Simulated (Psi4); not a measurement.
# PBE0/def2-TZVP (ints tolerance 1e-10, sweep point 5) run of CH3BFNO (SMILES NC1(F)BO1)

Aim: the vertical singlet–triplet gap of CH3BFNO at PBE0/def2-TZVP (ints tolerance 1e-10, sweep point 5), from 2 runs. 

Program for the calculation: Psi4 1.11.

4 further runs of the same task are left out: 4 set aside as unsound or not needed. Runs told in other sessions of the task aren't counted.

### Step 1. The system as given

CH3BFNO has 8 atoms, charge 0, and is taken as a singlet. SMILES: `NC1(F)BO1`. The coordinates come from a PBE0-D4/def2-TZVP relaxation. This is one conformer, not always the lowest.

Bond lengths: N1–C2 1.387 Å, C2–F3 1.372 Å, C2–B4 1.510 Å, C2–O5 1.462 Å, B4–O5 1.335 Å, N1–H6 1.009 Å, N1–H7 1.013 Å, B4–H8 1.182 Å. Some angles: N1–C2–F3 113.8°, N1–C2–B4 127.1°, N1–C2–O5 115.3°, F3–C2–B4 118.6°, F3–C2–O5 108.3°, B4–C2–O5 53.3°, C2–B4–O5 61.5°, C2–O5–B4 65.2°, C2–N1–H6 112.2°, C2–N1–H7 112.6°.

### Step 2. A single-point energy at PBE0/def2-TZVP (ints tolerance 1e-10, sweep point 5)

Input file calc.inp:

```
memory 1.6 GB

molecule {
  0 1
  N     -0.431000     1.148400     0.184600
  C      0.054100    -0.061200    -0.289600
  F      0.122100    -0.132700    -1.658300
  B      0.337600    -1.307200     0.515100
  O      1.346900    -0.473000     0.255300
  H     -1.439500     1.170100     0.211400
  H     -0.075300     1.941600    -0.336200
  H      0.177200    -2.343100     1.061900
  symmetry c1
}

set basis def2-TZVP
set puream true
set scf_type direct
set dft_radial_points 99
set dft_spherical_points 590
set ints_tolerance 1e-10
set maxiter 60

E, wfn = energy('pbe0', return_wfn=True)
print_variables()
```

Run with:

```sh
$ psi4 -i calc.inp -o calc.out -n 1
```

calc.out:

```text
[...]
  Running in c1 symmetry.
[...]
  Nuclear repulsion =  167.411286225685387
[...]
  Multiplicity = 1
[...]
  Nalpha       = 19
  Nbeta        = 19
[...]
    Number of basis functions: 173
[...]
   @DF-RKS iter   1:  -294.11226527099126   -2.38440e-01   4.71431e-03 ADIIS/DIIS
[...]
   @RKS iter  11:  -294.37482595719558   -1.28685e-07   3.06635e-07 DIIS
[...]
    Orbital Energies [Eh]
    ---------------------
    Doubly Occupied:
       1A    -24.768309     2A    -19.252987     3A    -14.394351
       4A    -10.368921     5A     -6.824968     6A     -1.252052
       7A     -1.109999     8A     -0.940117     9A     -0.665572
      10A     -0.580226    11A     -0.561758    12A     -0.535134
      13A     -0.506350    14A     -0.455489    15A     -0.443194
      16A     -0.406557    17A     -0.389464    18A     -0.306131
      19A     -0.298403
[...]
  @RKS Final Energy:  -294.37482595719558
   => Energetics <=
    Nuclear Repulsion Energy =            167.4112862256853873
    One-Electron Energy =                -735.8008924793408596
    Two-Electron Energy =                 301.5596514299505770
    DFT Exchange-Correlation Energy =     -27.5448711334906164
    Empirical Dispersion Energy =           0.0000000000000000
    VV10 Nonlocal Energy =                  0.0000000000000000
    Total Energy =                       -294.3748259571955828
[...]
 Multipole Moments:
 ------------------------------------------------------------------------------------
     Multipole            Electronic (a.u.)      Nuclear  (a.u.)        Total (a.u.)
 ------------------------------------------------------------------------------------
 L = 1.  Multiply by 2.5417464519 to convert [e a0] to [Debye]
 Dipole X            :          1.2055046           -1.9382319           -0.7327273
 Dipole Y            :         -2.0318206            2.1889003            0.1570797
 Dipole Z            :         -1.9937969            2.2175885            0.2237916
 Magnitude           :                                                    0.7820780
[...]
```

Wall time 59 s (1 thread of Intel Xeon Platinum 8259CL at 2.50GHz (Skylake/Cascade Lake), shared host); peak memory 1.2 GiB.

### Step 3. The triplet at the same level

Input file ch3bfno.in:

```
memory 1.6 GB

molecule mol {
  0 3
  N     -0.431000     1.148400     0.184600
  C      0.054100    -0.061200    -0.289600
  F      0.122100    -0.132700    -1.658300
  B      0.337600    -1.307200     0.515100
  O      1.346900    -0.473000     0.255300
  H     -1.439500     1.170100     0.211400
  H     -0.075300     1.941600    -0.336200
  H      0.177200    -2.343100     1.061900
  symmetry c1
}

set reference uks
set puream true
set scf_type direct
set dft_radial_points 99
set dft_spherical_points 590
set ints_tolerance 1e-10
set maxiter 100

energy("pbe0/def2-TZVP")
```

Run with:

```sh
$ psi4 -n 1 ch3bfno.in ch3bfno.out
```

ch3bfno.out:

```text
[...]
  Running in c1 symmetry.
[...]
  Nuclear repulsion =  167.411286225685387
[...]
  Multiplicity = 3
[...]
  Nalpha       = 20
  Nbeta        = 18
[...]
    Number of basis functions: 173
[...]
   @DF-UKS iter   1:  -293.89190094346657   -1.80756e-02   4.78953e-03 ADIIS/DIIS
[...]
   @UKS iter  14:  -294.19186901641069   -1.05377e-07   5.28119e-07 DIIS
[...]
   @S^2 Observed:                2.006916208E+00
[...]
    Orbital Energies [Eh]
    ---------------------
    Alpha Occupied:
       1A    -24.822583     2A    -19.274851     3A    -14.429135
       4A    -10.452634     5A     -6.792825     6A     -1.302807
       7A     -1.141303     8A     -0.980695     9A     -0.719335
      10A     -0.628560    11A     -0.606533    12A     -0.578183
      13A     -0.531267    14A     -0.496310    15A     -0.468407
      16A     -0.421180    17A     -0.416718    18A     -0.364116
      19A     -0.333476    20A     -0.122389
    Alpha Virtual:
      21A      0.017928    22A      0.047236    23A      0.069439
      24A      0.084557    25A      0.092939    26A      0.099942
[...]
  @UKS Final Energy:  -294.19186901641069
   => Energetics <=
    Nuclear Repulsion Energy =            167.4112862256853873
    One-Electron Energy =                -734.6063108479970651
    Two-Electron Energy =                 300.5099202552638076
    DFT Exchange-Correlation Energy =     -27.5067646493628857
    Empirical Dispersion Energy =           0.0000000000000000
    VV10 Nonlocal Energy =                  0.0000000000000000
    Total Energy =                       -294.1918690164106920
  UHF NO Occupations:
  HONO-2 :   18  A 1.9985926
  HONO-1 :   19  A 1.0000000
[...]
 Multipole Moments:
 ------------------------------------------------------------------------------------
     Multipole            Electronic (a.u.)      Nuclear  (a.u.)        Total (a.u.)
 ------------------------------------------------------------------------------------
 L = 1.  Multiply by 2.5417464519 to convert [e a0] to [Debye]
 Dipole X            :          1.1790744           -1.9382319           -0.7591575
 Dipole Y            :         -1.1247470            2.1889003            1.0641533
 Dipole Z            :         -2.5383222            2.2175885           -0.3207337
 Magnitude           :                                                    1.3459616
[...]
```

Run time: 94 s. Hardware: 1 thread of Intel Xeon Platinum 8259CL at 2.50GHz (Skylake/Cascade Lake), shared host; peak memory 1.2 GiB.

### Step 4. Outcome

Level: PBE0/def2-TZVP (ints tolerance 1e-10, sweep point 5).

| quantity | value |
| --- | --- |
| singlet: total energy | -294.37483 Eh |
| singlet: dipole moment | 1.99 D |
| singlet: HOMO energy | -8.12 eV |
| singlet: LUMO energy | -0.74 eV |
| singlet: HOMO–LUMO gap | 7.38 eV |
| triplet: total energy | -294.19187 Eh |
| triplet: dipole moment | 3.42 D |
| triplet: HOMO energy (highest over α and β) | -3.33 eV |
| triplet: ⟨S²⟩ | 2.007 |
| vertical energy of the triplet above the singlet | 4.979 eV |

At this shape the triplet lies 4.98 eV (480 kJ/mol) above the singlet.
